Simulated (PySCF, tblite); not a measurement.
# CH₁₅BrF₂Si₅, a solvent cluster: infrared bands, interaction energy and NMR shifts, part 3 of 3

tblite 0.8.0 and PySCF 2.14.0. Atoms count from 0, parts from 1. The steps go on from the part before.

## (5) NMR shieldings: PBE0/pcSseg-1

The job: settings as JSON, then the geometry in Å.

```
{"job": {"kind": "nmr", "xc": "PBE0", "basis": "pcSseg-1"}, "charge": 0, "multiplicity": 1, "parts": [{"atoms": "0-19", "charge": 0, "multiplicity": 1}, {"atoms": "20-21", "charge": 0, "multiplicity": 1}, {"atoms": "22-23", "charge": 0, "multiplicity": 1}]}
Si    -0.712438    -0.010165    -2.307629
Si    -0.735579     0.010666     0.052487
Si    -1.254820    -1.967909     1.224840
Si    -2.178670     1.704658     0.770270
Si     1.430248     0.667186     0.715686
C      2.689017    -0.021721    -0.572726
Br     2.644928    -1.961930    -0.588462
H     -2.032518    -0.070422    -2.917966
H      0.112552    -1.070971    -2.897382
H     -0.077898     1.243410    -2.758468
H     -0.451494    -3.132918     0.846293
H     -0.968433    -1.728134     2.648271
H     -2.666247    -2.323435     1.123574
H     -3.573627     1.365729     0.494477
H     -1.919317     2.992687     0.121063
H     -2.067159     1.944537     2.211610
H      1.958740     0.138831     1.983152
H      1.802180     2.090397     0.724890
H      2.455840     0.282973    -1.589503
H      3.721501     0.240200    -0.355469
F      0.323216    -3.907858    -1.887759
H      1.133086    -3.553894    -1.556781
F     -1.979736    -2.696929    -1.654670
H     -1.288111    -3.311478    -1.842075
```

With the program's defaults for keys left out, this is: GIAO PBE0/pcSseg-1 NMR shielding, non-relativistic, gas phase.

The log of the run:

```text
coarse grid: 92256 points
cycle   1  E = -4266.8569231266  dE = -1.335e+00  |g| = 9.477e-01  |ddm| = 4.237e+00
cycle   2  E = -4266.8304477133  dE =  2.648e-02  |g| = 9.122e-01  |ddm| = 1.047e+00
cycle   3  E = -4266.9339474943  dE = -1.035e-01  |g| = 1.685e-01  |ddm| = 6.821e-01
cycle   4  E = -4266.9378454524  dE = -3.898e-03  |g| = 2.778e-02  |ddm| = 1.136e-01
cycle   5  E = -4266.9379316094  dE = -8.616e-05  |g| = 1.097e-02  |ddm| = 3.027e-02
cycle   6  E = -4266.9379615287  dE = -2.992e-05  |g| = 2.337e-03  |ddm| = 1.160e-02
cycle   7  E = -4266.9379624446  dE = -9.159e-07  |g| = 6.036e-04  |ddm| = 2.709e-03
final grid: 187704 points
cycle   8  E = -4266.9377769952  dE = -4.129e-08  |g| = 8.184e-04  |ddm| = 2.925e-03
cycle   9  E = -4266.9377768571  dE =  1.381e-07  |g| = 1.156e-03  |ddm| = 1.755e-03
cycle  10  E = -4266.9377771214  dE = -2.643e-07  |g| = 8.255e-05  |ddm| = 1.014e-03
cycle  11  E = -4266.9377771231  dE = -1.674e-09  |g| = 1.180e-05  |ddm| = 9.884e-05
cycle  12  E = -4266.9377771231  dE = -3.183e-11  |g| = 5.771e-06  |ddm| = 1.810e-05
converged SCF energy = -4266.9377771231

GIAO shielding tensors (ppm)
atom      isotropic    diamagn.    paramagn.     s11        s22        s33       span
  0 Si     454.128     881.447    -427.320    436.739    448.324    477.320     40.581
  1 Si     506.466     884.288    -377.822    478.697    511.513    529.188     50.491
  2 Si     443.454     880.693    -437.239    423.824    435.735    470.803     46.979
  3 Si     458.704     880.777    -422.073    441.178    452.411    482.522     41.344
  4 Si     403.869     881.221    -477.352    363.548    405.646    442.413     78.865
  5 C      157.041     254.414     -97.373    127.947    148.259    194.918     66.971
  6 Br    2459.900    3125.264    -665.364   2169.227   2242.695   2967.779    798.552
  7 H       27.937      30.117      -2.180     24.638     24.963     34.210      9.572
  8 H       27.931      31.719      -3.789     24.599     27.490     31.703      7.104
  9 H       28.065      30.711      -2.646     24.628     25.681     33.885      9.257
 10 H       27.961      30.968      -3.007     24.512     27.592     31.778      7.267
 11 H       27.981      29.882      -1.900     24.392     25.577     33.975      9.583
 12 H       27.793      29.748      -1.955     24.549     24.920     33.911      9.362
 13 H       28.013      29.664      -1.651     23.990     25.773     34.275     10.284
 14 H       28.057      29.674      -1.617     24.046     25.929     34.197     10.151
 15 H       28.096      29.590      -1.494     24.067     25.893     34.328     10.261
 16 H       27.484      30.608      -3.123     23.744     25.927     32.783      9.039
 17 H       27.377      30.663      -3.286     22.645     25.576     33.909     11.264
 18 H       28.674      32.385      -3.711     24.914     25.804     35.304     10.390
 19 H       28.501      29.680      -1.178     20.644     26.990     37.870     17.226
 20 F      388.176     469.665     -81.489    333.183    357.974    473.369    140.186
 21 H       26.084      29.990      -3.906     13.617     18.405     46.230     32.613
 22 F      410.385     468.163     -57.778    370.906    378.493    481.755    110.850
 23 H       25.788      28.901      -3.114     13.863     19.070     44.430     30.567

== part 1 alone, relaxed ==
coarse grid: 76712 points
cycle   1  E = -4066.2255820597  dE = -1.296e+00  |g| = 7.060e-01  |ddm| = 4.047e+00
cycle   2  E = -4066.2361265463  dE = -1.054e-02  |g| = 3.542e-01  |ddm| = 4.811e-01
cycle   3  E = -4066.2443745866  dE = -8.248e-03  |g| = 1.009e-01  |ddm| = 3.121e-01
cycle   4  E = -4066.2461015360  dE = -1.727e-03  |g| = 3.355e-02  |ddm| = 1.357e-01
cycle   5  E = -4066.2464247800  dE = -3.232e-04  |g| = 5.848e-03  |ddm| = 3.802e-02
cycle   6  E = -4066.2464347012  dE = -9.921e-06  |g| = 1.439e-03  |ddm| = 9.884e-03
final grid: 153752 points
cycle   7  E = -4066.2464026180  dE =  2.432e-07  |g| = 1.691e-03  |ddm| = 5.084e-03
cycle   8  E = -4066.2464020212  dE =  5.968e-07  |g| = 2.170e-03  |ddm| = 5.868e-03
cycle   9  E = -4066.2464035335  dE = -1.512e-06  |g| = 1.891e-04  |ddm| = 3.260e-03
cycle  10  E = -4066.2464035438  dE = -1.027e-08  |g| = 1.950e-05  |ddm| = 2.090e-04
cycle  11  E = -4066.2464035439  dE = -1.000e-10  |g| = 2.435e-06  |ddm| = 2.865e-05
converged SCF energy = -4066.2464035439

GIAO shielding tensors (ppm)
atom      isotropic    diamagn.    paramagn.     s11        s22        s33       span
  0 Si     457.994     880.711    -422.716    437.068    453.299    483.616     46.548
  1 Si     514.745     883.261    -368.516    499.667    519.216    525.353     25.686
  2 Si     449.430     879.941    -430.511    428.736    442.616    476.937     48.201
  3 Si     457.866     880.198    -422.331    438.903    452.731    481.965     43.062
  4 Si     402.525     880.166    -477.641    362.964    403.232    441.380     78.416
  5 C      161.326     252.974     -91.647    138.280    152.162    193.537     55.257
  6 Br    2390.481    3124.261    -733.781   2077.008   2112.257   2982.177    905.169
  7 H       28.069      29.617      -1.548     24.075     25.562     34.570     10.495
  8 H       27.814      29.772      -1.957     22.980     27.886     32.577      9.597
  9 H       28.016      29.871      -1.855     24.613     25.377     34.058      9.445
 10 H       27.901      29.153      -1.252     23.900     27.151     32.653      8.753
 11 H       27.911      29.144      -1.233     24.267     25.947     33.518      9.252
 12 H       27.972      29.310      -1.339     23.611     25.836     34.468     10.857
 13 H       28.093      29.280      -1.187     24.162     25.735     34.382     10.220
 14 H       28.074      29.226      -1.152     24.094     25.937     34.191     10.097
 15 H       28.106      29.149      -1.043     24.158     25.880     34.280     10.122
 16 H       27.479      29.793      -2.314     23.758     25.836     32.843      9.085
 17 H       27.279      29.921      -2.642     22.608     25.547     33.682     11.074
 18 H       29.070      31.457      -2.387     24.999     26.265     35.945     10.945
 19 H       28.650      28.745      -0.094     20.947     27.141     37.863     16.916

== part 2 alone, relaxed ==
coarse grid: 1712 points
cycle   1  E = -100.2866315010  dE = -4.703e-02  |g| = 4.925e-01  |ddm| = 8.624e-01
cycle   2  E = -100.2714766864  dE =  1.515e-02  |g| = 6.275e-01  |ddm| = 4.911e-01
cycle   3  E = -100.3250728291  dE = -5.360e-02  |g| = 1.863e-02  |ddm| = 2.541e-01
cycle   4  E = -100.3251230950  dE = -5.027e-05  |g| = 3.379e-03  |ddm| = 8.876e-03
cycle   5  E = -100.3251245018  dE = -1.407e-06  |g| = 6.973e-05  |ddm| = 1.263e-03
final grid: 16976 points
cycle   6  E = -100.3344750019  dE = -9.110e-06  |g| = 2.986e-03  |ddm| = 6.102e-03
cycle   7  E = -100.3344744344  dE =  5.675e-07  |g| = 3.672e-03  |ddm| = 2.593e-03
cycle   8  E = -100.3344761939  dE = -1.760e-06  |g| = 3.109e-05  |ddm| = 1.416e-03
cycle   9  E = -100.3344761941  dE = -1.838e-10  |g| = 6.224e-06  |ddm| = 2.095e-05
converged SCF energy = -100.3344761941

GIAO shielding tensors (ppm)
atom      isotropic    diamagn.    paramagn.     s11        s22        s33       span
  0 F      404.806     465.023     -60.217    366.145    366.146    482.126    115.981
  1 H       28.812      28.844      -0.032     21.749     21.749     42.939     21.190
```

Run time: 3.4 min. Hardware: 1 thread of Arm Neoverse V1, shared host; peak memory 1.6 GiB.

Shifts follow as δ = σ(reference) − σ, with reference shieldings (ppm) from runs at the same level and on the same kind of geometry: $^{1}$H TMS 31.72, $^{13}$C TMS 186.9, $^{29}$Si TMS 349.2, $^{19}$F CFCl3 170.9, $^{79}$Br HBr 2622. The references are single molecules in the gas phase, so shifts against H2O, NH3, PH3, H3PO4 or CFCl3 are not on the usual liquid scales and can be off by tens of ppm.

| atoms | environment | σ (ppm) | δ (ppm) |
| --- | --- | --- | --- |
| C5 | carbon bonded to Br, Si, 2 H | 157.0 | 29.9 |
| H23 | hydrogen on a fluorine | 25.79 | 5.93 |
| H21 | hydrogen on a fluorine | 26.08 | 5.63 |
| H17 | hydrogen on a silicon bonded to C, Si | 27.38 | 4.34 |
| H16 | hydrogen on a silicon bonded to C, Si | 27.48 | 4.23 |
| H12 | hydrogen on a silicon bonded to Si | 27.79 | 3.92 |
| H8 | hydrogen on a silicon bonded to Si | 27.93 | 3.79 |
| H7 | hydrogen on a silicon bonded to Si | 27.94 | 3.78 |
| H10 | hydrogen on a silicon bonded to Si | 27.96 | 3.76 |
| H11 | hydrogen on a silicon bonded to Si | 27.98 | 3.74 |
| H13 | hydrogen on a silicon bonded to Si | 28.01 | 3.70 |
| H14 | hydrogen on a silicon bonded to Si | 28.06 | 3.66 |
| H9 | hydrogen on a silicon bonded to Si | 28.06 | 3.65 |
| H15 | hydrogen on a silicon bonded to Si | 28.10 | 3.62 |
| H19 | hydrogen on a carbon bonded to Br, Si | 28.50 | 3.22 |
| H18 | hydrogen on a carbon bonded to Br, Si | 28.67 | 3.04 |
| Si4 | silicon bonded to C, Si, 2 H | 403.9 | -54.7 |
| Si2 | silicon bonded to Si, 3 H | 443.5 | -94.3 |
| Si0 | silicon bonded to Si, 3 H | 454.1 | -105.0 |
| Si3 | silicon bonded to Si, 3 H | 458.7 | -109.5 |
| Si1 | silicon bonded to 4 Si | 506.5 | -157.3 |
| Br6 | bromine bonded to C | 2460 | 162 |
| F20 | fluorine bonded to H | 388.2 | -217.2 |
| F22 | fluorine bonded to H | 410.4 | -239.4 |

Charges from the same density, by scheme (e):

| atoms | Mulliken | IAO | Hirshfeld | ESP fit |
| --- | --- | --- | --- | --- |
| Si0 | 0.29 | 0.33 | 0.20 | 0.33 |
| Si1 | -0.64 | -0.13 | 0.03 | -0.05 |
| Si2 | 0.34 | 0.35 | 0.20 | 0.22 |
| Si3 | 0.31 | 0.32 | 0.21 | 0.17 |
| Si4 | 0.49 | 0.47 | 0.23 | 0.29 |
| C5 | -0.48 | -0.55 | -0.13 | -0.43 |
| Br6 | -0.22 | -0.05 | 0.01 | -0.15 |
| F20 | -0.31 | -0.44 | -0.16 | -0.46 |
| F22 | -0.30 | -0.47 | -0.18 | -0.45 |

Mayer bond orders: Si0–Si1 0.85, Si1–Si2 0.86, Si1–Si3 0.88, Si1–Si4 0.84, Si4–C5 0.82, C5–Br6 0.96.

What binding changes (parts relaxed alone, same level, their own basis):

| atom | σ alone (ppm) | σ in the cluster | shift on binding (ppm) |
| --- | --- | --- | --- |
| Br6 | 2390.48 | 2459.90 | -69.42 |
| F20 | 404.81 | 388.18 | +16.63 |
| Si1 | 514.75 | 506.47 | +8.28 |
| Si2 | 449.43 | 443.45 | +5.98 |
| F22 | 404.81 | 410.38 | -5.58 |
| H23 | 28.81 | 25.79 | +3.02 |
| H21 | 28.81 | 26.08 | +2.73 |
| H18 | 29.07 | 28.67 | +0.40 |
| H12 | 27.97 | 27.79 | +0.18 |

## (6) Nuclear shieldings: KT3/STO-3G

Settings changed since step 5:

```diff
@@ -1,2 +1,2 @@
-{"job": {"kind": "nmr", "xc": "PBE0", "basis": "pcSseg-1"}, "charge": 0, "multiplicity": 1, "parts": [{"atoms": "0-19", "charge": 0, "multiplicity": 1}, {"atoms": "20-21", "charge": 0, "multiplicity": 1}, {"atoms": "22-23", "charge": 0, "multiplicity": 1}]}
+{"job": {"kind": "nmr", "xc": "KT3", "basis": "STO-3G", "pop": true}, "charge": 0, "multiplicity": 1, "parts": [{"atoms": "0-19", "charge": 0, "multiplicity": 1}, {"atoms": "20-21", "charge": 0, "multiplicity": 1}, {"atoms": "22-23", "charge": 0, "multiplicity": 1}]}
 Si    -0.712438    -0.010165    -2.307629
```

With the program's defaults for keys left out, this is: GIAO KT3/STO-3G NMR shielding, non-relativistic, gas phase.

The log of the run:

```text
coarse grid: 92256 points
cycle   1  E = -4244.1503624000  dE = -4.351e+00  |g| = 5.016e-01  |ddm| = 5.126e+00
cycle   2  E = -4244.2137814099  dE = -6.342e-02  |g| = 3.739e-01  |ddm| = 1.842e+00
cycle   3  E = -4244.2766343090  dE = -6.285e-02  |g| = 9.952e-02  |ddm| = 8.988e-01
cycle   4  E = -4244.2803130920  dE = -3.679e-03  |g| = 1.993e-02  |ddm| = 1.930e-01
cycle   5  E = -4244.2804550861  dE = -1.420e-04  |g| = 6.111e-03  |ddm| = 4.213e-02
cycle   6  E = -4244.2804695683  dE = -1.448e-05  |g| = 1.671e-03  |ddm| = 1.269e-02
cycle   7  E = -4244.2804706899  dE = -1.122e-06  |g| = 3.275e-04  |ddm| = 3.485e-03
final grid: 187704 points
cycle   8  E = -4244.2803900245  dE =  1.480e-08  |g| = 4.190e-04  |ddm| = 1.522e-03
cycle   9  E = -4244.2803899684  dE =  5.607e-08  |g| = 5.518e-04  |ddm| = 1.877e-03
cycle  10  E = -4244.2803901014  dE = -1.330e-07  |g| = 3.922e-05  |ddm| = 1.086e-03
cycle  11  E = -4244.2803901020  dE = -5.602e-10  |g| = 5.264e-06  |ddm| = 7.324e-05
converged SCF energy = -4244.2803901020

GIAO shielding tensors (ppm)
atom      isotropic    diamagn.    paramagn.     s11        s22        s33       span
  0 Si     596.490     872.548    -276.058    576.131    588.647    624.694     48.562
  1 Si     588.068     876.768    -288.700    571.046    588.353    604.806     33.760
  2 Si     594.745     871.700    -276.955    573.686    585.868    624.680     50.994
  3 Si     596.743     871.268    -274.525    580.147    587.503    622.579     42.432
  4 Si     558.996     873.729    -314.733    518.073    556.661    602.254     84.180
  5 C      207.210     249.628     -42.418    188.030    199.786    233.812     45.782
  6 Br    2791.861    3100.317    -308.456   2643.670   2651.038   3080.875    437.204
  7 H       31.537      32.152      -0.615     28.032     28.160     38.420     10.388
  8 H       31.652      34.723      -3.072     28.003     30.840     36.112      8.109
  9 H       31.650      34.359      -2.709     27.808     29.155     37.988     10.179
 10 H       31.648      34.041      -2.393     27.713     30.845     36.386      8.673
 11 H       31.583      33.288      -1.705     27.584     28.919     38.246     10.662
 12 H       31.446      31.709      -0.263     28.032     28.104     38.203     10.170
 13 H       31.709      31.608       0.100     27.443     29.177     38.506     11.062
 14 H       31.754      32.766      -1.012     27.481     29.377     38.405     10.924
 15 H       31.801      32.516      -0.716     27.538     29.309     38.555     11.017
 16 H       31.226      34.457      -3.231     27.199     29.057     37.422     10.224
 17 H       31.247      34.239      -2.992     26.272     28.853     38.616     12.344
 18 H       32.256      34.279      -2.023     28.254     29.345     39.168     10.914
 19 H       31.883      29.983       1.901     24.346     29.378     41.926     17.580
 20 F      394.919     456.908     -61.989    348.235    352.318    484.203    135.968
 21 H       33.668      31.605       2.063     24.470     29.264     47.270     22.800
 22 F      386.419     461.271     -74.853    346.445    346.919    465.892    119.447
 23 H       33.717      30.768       2.949     25.864     30.966     44.321     18.457

== part 1 alone, relaxed ==
coarse grid: 76712 points
cycle   1  E = -4043.9648908037  dE = -4.391e+00  |g| = 3.252e-01  |ddm| = 4.821e+00
cycle   2  E = -4043.9887152371  dE = -2.382e-02  |g| = 2.884e-01  |ddm| = 1.476e+00
cycle   3  E = -4044.0277999514  dE = -3.908e-02  |g| = 9.857e-02  |ddm| = 7.205e-01
cycle   4  E = -4044.0310507960  dE = -3.251e-03  |g| = 1.650e-02  |ddm| = 1.660e-01
cycle   5  E = -4044.0311456302  dE = -9.483e-05  |g| = 4.829e-03  |ddm| = 3.492e-02
cycle   6  E = -4044.0311551307  dE = -9.500e-06  |g| = 1.264e-03  |ddm| = 1.086e-02
final grid: 153752 points
cycle   7  E = -4044.0311079102  dE =  4.393e-07  |g| = 1.618e-03  |ddm| = 5.602e-03
cycle   8  E = -4044.0311069125  dE =  9.977e-07  |g| = 2.230e-03  |ddm| = 7.411e-03
cycle   9  E = -4044.0311090608  dE = -2.148e-06  |g| = 1.118e-04  |ddm| = 4.290e-03
cycle  10  E = -4044.0311090657  dE = -4.884e-09  |g| = 2.611e-05  |ddm| = 2.131e-04
cycle  11  E = -4044.0311090660  dE = -2.419e-10  |g| = 2.937e-06  |ddm| = 4.672e-05
converged SCF energy = -4044.0311090660

GIAO shielding tensors (ppm)
atom      isotropic    diamagn.    paramagn.     s11        s22        s33       span
  0 Si     594.547     872.452    -277.906    578.229    584.428    620.982     42.753
  1 Si     592.296     876.380    -284.084    581.322    595.749    599.817     18.495
  2 Si     592.685     871.512    -278.827    575.983    580.841    621.231     45.248
  3 Si     596.317     871.000    -274.683    580.460    586.079    622.412     41.952
  4 Si     560.951     872.953    -312.002    520.673    558.725    603.457     82.783
  5 C      208.935     248.809     -39.874    192.551    200.286    233.969     41.418
  6 Br    2724.236    3099.856    -375.620   2546.846   2554.212   3071.650    524.804
  7 H       31.743      32.476      -0.733     27.499     28.878     38.853     11.353
  8 H       31.547      33.921      -2.375     26.774     31.147     36.719      9.945
  9 H       31.741      33.692      -1.951     28.034     29.030     38.160     10.126
 10 H       31.555      33.014      -1.459     27.256     30.432     36.979      9.723
 11 H       31.612      32.919      -1.306     27.683     29.409     37.745     10.062
 12 H       31.674      31.991      -0.317     27.043     29.215     38.762     11.719
 13 H       31.762      31.772      -0.009     27.564     29.125     38.599     11.035
 14 H       31.789      32.497      -0.707     27.628     29.372     38.368     10.741
 15 H       31.826      32.118      -0.292     27.693     29.307     38.478     10.784
 16 H       31.254      33.719      -2.465     27.263     29.036     37.465     10.202
 17 H       31.292      33.610      -2.317     26.376     28.978     38.522     12.146
 18 H       32.417      33.568      -1.151     28.187     29.535     39.529     11.342
 19 H       32.069      29.189       2.880     24.831     29.384     41.993     17.162

== part 2 alone, relaxed ==
coarse grid: 1712 points
cycle   1  E = -100.0756075784  dE =  3.177e-02  |g| = 3.337e-01  |ddm| = 1.181e+00
cycle   2  E = -100.0951029386  dE = -1.950e-02  |g| = 2.749e-01  |ddm| = 1.031e+00
cycle   3  E = -100.1264386500  dE = -3.134e-02  |g| = 5.220e-03  |ddm| = 4.760e-01
cycle   4  E = -100.1264506676  dE = -1.202e-05  |g| = 1.301e-04  |ddm| = 1.117e-02
cycle   5  E = -100.1264506731  dE = -5.463e-09  |g| = 2.302e-06  |ddm| = 1.841e-04
final grid: 16976 points
cycle   6  E = -100.1109657851  dE = -1.909e-05  |g| = 8.369e-03  |ddm| = 2.932e-02
cycle   7  E = -100.1109763064  dE = -1.052e-05  |g| = 6.596e-03  |ddm| = 2.437e-02
cycle   8  E = -100.1109943083  dE = -1.800e-05  |g| = 2.833e-05  |ddm| = 1.094e-02
cycle   9  E = -100.1109943086  dE = -3.531e-10  |g| = 1.117e-07  |ddm| = 6.047e-05
converged SCF energy = -100.1109943086

GIAO shielding tensors (ppm)
atom      isotropic    diamagn.    paramagn.     s11        s22        s33       span
  0 F      366.825     456.760     -89.936    310.978    310.978    478.517    167.539
  1 H       35.953      29.719       6.234     32.117     32.117     43.625     11.508
```

Run time: 53 s. Hardware: 1 thread of Arm Neoverse V1, shared host; peak memory 0.89 GiB.

A minimal basis is unusable here, so the run is left out of the summary.

## (7) Summary of results

This closing draws on all 3 parts.

| quantity | value |
| --- | --- |
| binding energy (GFN2-xTB) | -15.47 kcal/mol |
| strongest single infrared mode (GFN2-xTB) | 749 cm⁻¹ |
| interaction energy, counterpoise (PBE0-D3(BJ)/def2-SVP) | -12.79 kcal/mol |
| superposition error | 10.23 kcal/mol |
| binding energy (with deformation) | -10.24 kcal/mol |
| ΔG of binding, 298 K, 1 atm (xTB thermal terms) | +10.4 kcal/mol |
| $^{13}$C shifts against TMS (PBE0/pcSseg-1) | 29.9 ppm |
| $^{1}$H shifts against TMS (PBE0/pcSseg-1) | 5.93, 5.63, 4.34, 4.23, 3.92, 3.79, 3.78, 3.76, 3.74, 3.70, 3.66, 3.65, 3.62, 3.22 ppm and more |
| $^{29}$Si shifts against TMS (PBE0/pcSseg-1) | -54.7, -94.3, -105.0, -109.5, -157.3 ppm |
| $^{79}$Br shifts against HBr (PBE0/pcSseg-1) | 162 ppm |
| $^{19}$F shifts against CFCl3 (PBE0/pcSseg-1) | -217.2, -239.4 ppm |
| largest proton shift on binding | H23, +3.02 ppm |
| runs | 5, of which 0 failed and 1 ended on unsound input |

**Reading.** At its xTB geometry the search ends with the contact H23···F20 (hydrogen bond, 1.72 Å); 3 starts can't prove it the lowest minimum. Further contacts there: H21···Br6 (hydrogen bond, 2.40 Å), Si0···F22 (tetrel bond, 3.04 Å). No mode is imaginary at GFN2-xTB; the softest lies at 28 cm⁻¹. The attractive terms split as orbital 54 %, electrostatic 39 %, dispersion 7 %, against 14.65 kcal/mol of Pauli repulsion. The terms sum to the uncorrected energy, so the orbital term holds the superposition error. The superposition error is 80 % of the corrected value, so this basis is small for the task. Pairs sum to -10.94 kcal/mol; the many-body rest, -1.85, is cooperative. With harmonic xTB thermal terms the free energy of binding in the gas phase is about +10.4 kcal/mol; soft modes make that rough. The geometry is that of tight binding, not a minimum at this level, so the binding values are rough. C5 stands next to heavy halogen, whose spin-orbit shielding this run leaves out, so the computed shift lies too far downfield, most of all for carbon beside Br or I. On binding (GIAO PBE0/pcSseg-1 NMR shielding, non-relativistic, gas phase), H23 moves most among the protons, 3.02 ppm downfield. Spin-orbit coupling is left out, which matters for shieldings and couplings at and beside the heavy atoms.
